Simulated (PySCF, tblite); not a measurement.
# C6H5FO3P−: geometry, infrared bands and NMR shifts

What infrared bands and NMR shifts should C6H5FO3P− (`O=[P@@]([O-])(O)c1ccccc1F`) show?

Programs: tblite 0.8.0 and PySCF 2.14.0, with density-fitted response routines of our own. Each step states its level of theory. These are calculated values for one molecule in the gas phase, unless marked as measured. Atoms count from 0, in the outputs and in this text.

## Step 1: The starting structure

16 atoms, charge -1, multiplicity 1; geometry from: force field or distance geometry start.

Bonds of the start (Å): O0–P1 1.52, P1–O2 1.52, P1–O3 1.62, P1–C4 1.77, C4–C5 1.40, C5–C6 1.39, C6–C7 1.38, C7–C8 1.40, C8–C9 1.39, C9–F10 1.35, C9–C4 1.39, O3–H11 0.97, C5–H12 1.10, C6–H13 1.08, C7–H14 1.10, C8–H15 1.08.

## Step 2: Optimising the geometry with GFN2-xTB

What the job is given:

```
{"job": {"kind": "relax", "xc": "GFN2-xTB", "basis": "xTB"}, "charge": -1, "multiplicity": 1}
O      2.677200    -1.534100     0.490000
P      2.133800    -0.127800     0.288400
O      2.699600     0.967500     1.176500
O      2.640500     0.290900    -1.193800
C      0.369900    -0.055200     0.159300
C     -0.369900     0.802900     0.984300
C     -1.756000     0.880700     0.892300
C     -2.427000     0.096300    -0.030200
C     -1.708100    -0.765800    -0.867600
C     -0.325900    -0.831200    -0.766800
F      0.321500    -1.663800    -1.601500
H      3.604600     0.215800    -1.115700
H      0.171500     1.414600     1.719600
H     -2.299100     1.547300     1.549800
H     -3.518000     0.152300    -0.108000
H     -2.222100    -1.381600    -1.588100
```

Command:

```console
$ OMP_NUM_THREADS=1 python probes_run.py task.json out
```

The driver reads the jobs from task.json and runs them one after another.

What it wrote:

```text
step      E/eV     max force
  0    -957.47044    4.359
  1    -957.68443    1.112
  2    -957.73095    0.523
  3    -957.75711    0.345
  4    -957.76282    0.230
  5    -957.76989    0.201
  6    -957.77379    0.158
  7    -957.77796    0.202
  8    -957.78244    0.203
  9    -957.78645    0.186
 10    -957.78944    0.147
 11    -957.79168    0.116
 12    -957.79317    0.077
 13    -957.79392    0.050
 14    -957.79432    0.050
 15    -957.79464    0.038
 16    -957.79494    0.038
 17    -957.79517    0.038
 18    -957.79539    0.040
 19    -957.79566    0.041
 20    -957.79605    0.061
 21    -957.79654    0.069
 22    -957.79711    0.062
 23    -957.79772    0.068
 24    -957.79837    0.075
 25    -957.79907    0.103
 26    -957.79983    0.107
 27    -957.80088    0.103
 28    -957.80270    0.164
 29    -957.80553    0.217
 30    -957.79530    1.156
 31    -957.81266    0.167
 32    -957.81611    0.132
 33    -957.78048    1.978
 34    -957.82117    0.115
 35    -957.82440    0.123
 36    -957.79076    2.057
 37    -957.82959    0.135
 38    -957.83345    0.216
 39    -957.78769    2.232
 40    -957.83898    0.256
 41    -957.84262    0.316
 42    -957.82710    1.685
 43    -957.84958    0.334
 44    -957.85285    0.373
 45    -957.85618    0.939
 46    -957.86108    0.417
 47    -957.86392    0.307
 48    -957.87191    0.271
 49    -957.87566    0.229
 50    -957.88036    0.149
 51    -957.88028    0.619
 52    -957.88834    0.202
 53    -957.89273    0.218
 54    -957.89902    0.575
 55    -957.90518    0.167
 56    -957.90738    0.150
 57    -957.91190    0.347
 58    -957.91389    0.292
 59    -957.91806    0.174
 60    -957.92033    0.151
 61    -957.92234    0.122
 62    -957.92328    0.068
 63    -957.92413    0.133
 64    -957.92496    0.181
 65    -957.92568    0.082
 66    -957.92626    0.043
 67    -957.92645    0.042
 68    -957.92683    0.044
 69    -957.92718    0.056
 70    -957.92759    0.072
 71    -957.92790    0.078
 72    -957.92819    0.074
 73    -957.92850    0.059
 74    -957.92891    0.052
 75    -957.92933    0.057
 76    -957.92967    0.047
 77    -957.92991    0.040
 78    -957.93009    0.030
 79    -957.93028    0.027
 80    -957.93043    0.028
 81    -957.93053    0.030
 82    -957.93062    0.030
 83    -957.93072    0.035
 84    -957.93083    0.033
 85    -957.93093    0.026
 86    -957.93102    0.027
 87    -957.93115    0.027
 88    -957.93134    0.030
 89    -957.93160    0.038
 90    -957.93189    0.038
 91    -957.93215    0.037
 92    -957.93240    0.041
 93    -957.93264    0.036
 94    -957.93285    0.030
 95    -957.93304    0.033
 96    -957.93319    0.028
 97    -957.93335    0.026
 98    -957.93348    0.028
 99    -957.93358    0.019
100    -957.93365    0.021
101    -957.93370    0.023
102    -957.93375    0.023
103    -957.93381    0.021
104    -957.93391    0.024
105    -957.93401    0.026
106    -957.93409    0.019
107    -957.93414    0.015
108    -957.93417    0.013
109    -957.93419    0.010
110    -957.93421    0.011
111    -957.93423    0.012
112    -957.93425    0.013
113    -957.93426    0.007
```

Relaxation path: (not every step is listed)

```
step  energy from step 0 (eV)  largest force (eV/Å)
   0                   0.0000                4.3594
   1                  -0.2140                1.1124
   2                  -0.2605                0.5233
   3                  -0.2867                0.3453
   4                  -0.2924                0.2296
   5                  -0.2994                0.2005
   6                  -0.3033                0.1580
   7                  -0.3075                0.2024
   8                  -0.3120                0.2033
  18                  -0.3249                0.0396
  28                  -0.3323                0.1637
  38                  -0.3630                0.2165
  48                  -0.4015                0.2714
  58                  -0.4434                0.2920
  68                  -0.4564                0.0438
  78                  -0.4596                0.0300
  88                  -0.4609                0.0301
  98                  -0.4630                0.0284
 108                  -0.4637                0.0128
 109                  -0.4637                0.0102
 110                  -0.4638                0.0106
 111                  -0.4638                0.0124
 112                  -0.4638                0.0126
 113                  -0.4638                0.0071
```

Close pairs (by a distance rule), those that changed most:

```
  bond  before (Å)  after (Å)  change (Å)
 P1–C4       1.770      1.861      +0.091
 P1–O2       1.519      1.480      -0.039
 P1–O3       1.621      1.654      +0.033
 O0–P1       1.521      1.491      -0.030
C5–H12       1.099      1.080      -0.019
 C4–C5       1.402      1.383      -0.018
 C7–C8       1.400      1.384      -0.016
O3–H11       0.970      0.956      -0.014
```

The end geometry stands in the next job.

## Step 3: Vibrational analysis with GFN2-xTB

What the job is given:

```
{"job": {"kind": "ir", "xc": "GFN2-xTB", "basis": "xTB"}, "charge": -1, "multiplicity": 1}
O      2.630101    -1.328607     0.847204
P      2.263131     0.051757     0.417933
O      2.623020     1.243345     1.218774
O      2.789944     0.273171    -1.134590
C      0.423290     0.070774     0.136753
C     -0.356715     0.782575     1.030027
C     -1.737946     0.776612     0.945480
C     -2.365751     0.039291    -0.045192
C     -1.608493    -0.691373    -0.944786
C     -0.229772    -0.664310    -0.832345
F      0.485665    -1.387272    -1.733667
H      2.760483    -0.606935    -1.506032
H      0.163717     1.350947     1.786452
H     -2.330637     1.346015     1.649467
H     -3.445234     0.030607    -0.121052
H     -2.072402    -1.277656    -1.725839
```

What it wrote:

```text
mode    cm-1     km/mol
  1      40.7      2.91
  2      81.6      1.60
  3     125.9      2.09
  4     193.6      2.66
  5     244.1     10.41
  6     261.8      0.68
  7     284.1      0.19
  8     349.8     54.26
  9     391.1     42.14
 10     412.7     19.19
 11     446.1      5.49
 12     459.4     46.40
 13     500.9     72.01
 14     509.9      6.63
 15     540.9    133.70
 16     655.8     37.28
 17     672.4     22.51
 18     704.0    195.89
 19     776.0     22.87
 20     804.2     36.74
 21     873.7     14.93
 22     876.9    203.59
 23     904.5      0.26
 24     924.1      0.51
 25    1046.0     65.67
 26    1077.4     34.73
 27    1087.2    217.68
 28    1153.4      5.10
 29    1174.0      4.07
 30    1209.6     49.82
 31    1232.2     19.38
 32    1257.3    403.76
 33    1331.8      1.58
 34    1428.3     28.52
 35    1459.4     31.76
 36    1589.7     28.05
 37    1591.2      7.10
 38    3043.6     19.11
 39    3055.9    107.53
 40    3071.0     85.62
 41    3090.1     11.58
 42    3640.3     16.78
```

The strongest bands and the atoms that carry them (share of the mass-weighted mode):

```
cm⁻¹  km/mol                         atoms
 501    72.0             F10 23 %, C6 19 %
 541   133.7              P1 29 %, C7 10 %
 704   195.9              O3 47 %, P1 37 %
 877   203.6             H11 71 %, O3 15 %
1087   217.7     O0 33 %, O2 21 %, P1 18 %
1257   403.8     P1 45 %, O2 32 %, O0 19 %
3056   107.5  H13 46 %, H14 32 %, H15 13 %
3071    85.6            H15 77 %, H14 13 %
```

## Step 4: NMR shieldings: PBE0/pcSseg-1

The job, as its differences from that of step 3:

```diff
@@ -1,2 +1,2 @@
-{"job": {"kind": "ir", "xc": "GFN2-xTB", "basis": "xTB"}, "charge": -1, "multiplicity": 1}
+{"job": {"kind": "nmr", "xc": "PBE0", "basis": "pcSseg-1"}, "charge": -1, "multiplicity": 1}
 O      2.630101    -1.328607     0.847204
```

With the program's defaults for keys left out, this is: GIAO PBE0/pcSseg-1 NMR shielding, non-relativistic, gas phase.

What it wrote:

```text
coarse grid: 15584 points
cycle   1  E = -897.4063784738  dE =  2.329e+00  |g| = 1.371e+00  |ddm| = 4.293e+00
cycle   2  E = -895.3600272325  dE =  2.046e+00  |g| = 3.126e+00  |ddm| = 4.721e+00
cycle   3  E = -897.6640146837  dE = -2.304e+00  |g| = 6.066e-01  |ddm| = 4.141e+00
cycle   4  E = -897.7527501661  dE = -8.874e-02  |g| = 1.604e-01  |ddm| = 7.894e-01
cycle   5  E = -897.7561023421  dE = -3.352e-03  |g| = 9.090e-02  |ddm| = 2.283e-01
cycle   6  E = -897.7575512191  dE = -1.449e-03  |g| = 2.116e-02  |ddm| = 8.740e-02
cycle   7  E = -897.7576364578  dE = -8.524e-05  |g| = 6.569e-03  |ddm| = 2.536e-02
cycle   8  E = -897.7576438265  dE = -7.369e-06  |g| = 3.145e-03  |ddm| = 8.635e-03
final grid: 151264 points
cycle   9  E = -897.8595884100  dE = -2.419e-05  |g| = 1.321e-02  |ddm| = 4.723e-02
cycle  10  E = -897.8595424423  dE =  4.597e-05  |g| = 2.025e-02  |ddm| = 3.159e-02
cycle  11  E = -897.8596235017  dE = -8.106e-05  |g| = 2.241e-03  |ddm| = 1.946e-02
cycle  12  E = -897.8596244275  dE = -9.258e-07  |g| = 4.272e-04  |ddm| = 2.167e-03
cycle  13  E = -897.8596244544  dE = -2.694e-08  |g| = 1.831e-04  |ddm| = 5.191e-04
cycle  14  E = -897.8596244605  dE = -6.034e-09  |g| = 4.100e-05  |ddm| = 1.779e-04
cycle  15  E = -897.8596244607  dE = -2.533e-10  |g| = 1.991e-05  |ddm| = 5.473e-05
converged SCF energy = -897.8596244607

GIAO shielding tensors (ppm)
atom      isotropic    diamagn.    paramagn.     s11        s22        s33       span
  0 O      137.537     400.760    -263.223    101.289    129.723    181.598     80.309
  1 P      326.300     963.753    -637.453    201.887    277.608    499.404    297.516
  2 O      187.842     401.777    -213.934    150.735    173.011    239.781     89.046
  3 O      204.270     394.094    -189.824    158.903    169.086    284.820    125.917
  4 C       40.669     274.310    -233.641    -22.918    -18.550    163.475    186.393
  5 C       45.599     252.224    -206.625    -59.733     26.034    170.496    230.230
  6 C       61.927     255.934    -194.007    -45.388     55.227    175.940    221.328
  7 C       58.890     255.935    -197.045    -46.344     52.490    170.523    216.867
  8 C       70.208     257.614    -187.405    -15.769     61.846    164.548    180.317
  9 C       15.266     250.382    -235.116    -66.059     32.762     79.095    145.154
 10 F      287.612     480.149    -192.537    213.465    294.396    354.977    141.512
 11 H       29.526      32.832      -3.306     23.269     26.627     38.684     15.415
 12 H       23.407      34.180     -10.773     18.614     22.302     29.305     10.691
 13 H       24.849      32.044      -7.196     21.550     25.718     27.277      5.727
 14 H       24.845      31.345      -6.500     21.429     25.912     27.195      5.766
 15 H       25.004      32.018      -7.015     21.407     25.455     28.150      6.743
```

It took 98 s on 1 thread of AMD EPYC, shared host; peak memory 0.96 GiB.

The references, computed at this level on geometries of the same kind, shield at (ppm): ¹H TMS 31.72, ¹³C TMS 186.9, ¹⁹F CFCl3 170.9, ¹⁷O H2O 336.1, ³¹P H3PO4 318.4. Their shielding less the atom's gives the shift. The references are single molecules in the gas phase, so shifts against H2O, NH3 or PH3 are not on the usual liquid scales. Atoms listed in one row are averaged.

```
 atoms                        environment  σ (ppm)  δ (ppm)
    C9   aromatic carbon bearing fluorine     15.3    171.7
    C4        substituted aromatic carbon     40.7    146.3
    C5                        aromatic CH     45.6    141.3
    C7                        aromatic CH     58.9    128.0
    C6                        aromatic CH     61.9    125.0
    C8                        aromatic CH     70.2    116.7
   H12         hydrogen on an aromatic CH    23.41     8.31
   H14         hydrogen on an aromatic CH    24.85     6.87
   H13         hydrogen on an aromatic CH    24.85     6.87
   H15         hydrogen on an aromatic CH    25.00     6.71
   H11  hydrogen on an oxygen bonded to P    29.53     2.19
O0, O2       oxygen of a delocalised unit    162.7    173.4
    O3              oxygen bonded to P, H    204.3    131.8
    P1        phosphorus bonded to C, 3 O    326.3     -7.9
   F10                      aryl fluorine    287.6   -116.7
```

Charges from the same density, by scheme (e):

```
 atoms  Mulliken    IAO  Hirshfeld  ESP fit
O0, O2     -0.70  -1.00      -0.48    -0.76
    P1      1.31   1.85       0.37     1.15
    O3     -0.56  -0.81      -0.31    -0.71
    C4     -0.56  -0.30      -0.07    -0.22
    C5     -0.04  -0.13      -0.05    -0.05
    C6     -0.07  -0.18      -0.07    -0.23
    C7     -0.09  -0.17      -0.07    -0.16
    C8     -0.16  -0.21      -0.09    -0.29
    C9      0.40   0.29       0.08     0.33
   F10     -0.31  -0.29      -0.09    -0.22
```

Mayer bond orders: O0–P1 1.78, P1–O2 1.76, P1–O3 0.88, P1–C4 0.68, C4–C5 1.48, C5–C6 1.41, C6–C7 1.43, C7–C8 1.41, C8–C9 1.45, C9–F10 0.86, C9–C4 1.33.

Ring of atoms C4, C5, C6, C7, C8, C9: NICS(0) -10.5, NICS(1) -11.6, NICS(1)zz -27.7 ppm.

## Step 5: Outcome

| quantity | value |
| --- | --- |
| strongest single infrared mode (GFN2-xTB) | 1257 cm⁻¹, 404 km/mol |
| zero-point energy (GFN2-xTB) | 63.7 kcal/mol |
| ¹³C shifts against TMS (PBE0/pcSseg-1) | 171.7, 146.3, 141.3, 128.0, 125.0, 116.7 ppm |
| ¹H shifts against TMS (PBE0/pcSseg-1) | 8.31, 6.87, 6.87, 6.71, 2.19 ppm |
| ¹⁷O shifts against H2O (PBE0/pcSseg-1) | 173.4, 131.8 ppm |
| ³¹P shifts against H3PO4 (PBE0/pcSseg-1) | -7.9 ppm |
| ¹⁹F shifts against CFCl3 (PBE0/pcSseg-1) | -116.7 ppm |

What this shows: Relaxing lowered the energy by 0.464 eV in 113 steps; the bonded pair that moved most is P1–C4, from 1.770 to 1.861 Å. No mode is imaginary among the 42: a minimum at this level. The strongest single mode, at 1257 cm⁻¹, moves mainly P1 and O2. Unscaled tight-binding wavenumbers are off by several per cent, some by more. Its intensities can rank the bands wrongly. At PBE0/pcSseg-1: The largest span, 298 ppm, is at P1, where the paramagnetic term is -637 ppm. NICS(1)zz of -28 ppm above the planar ring from C4 marks a diatropic (aromatic) ring current.
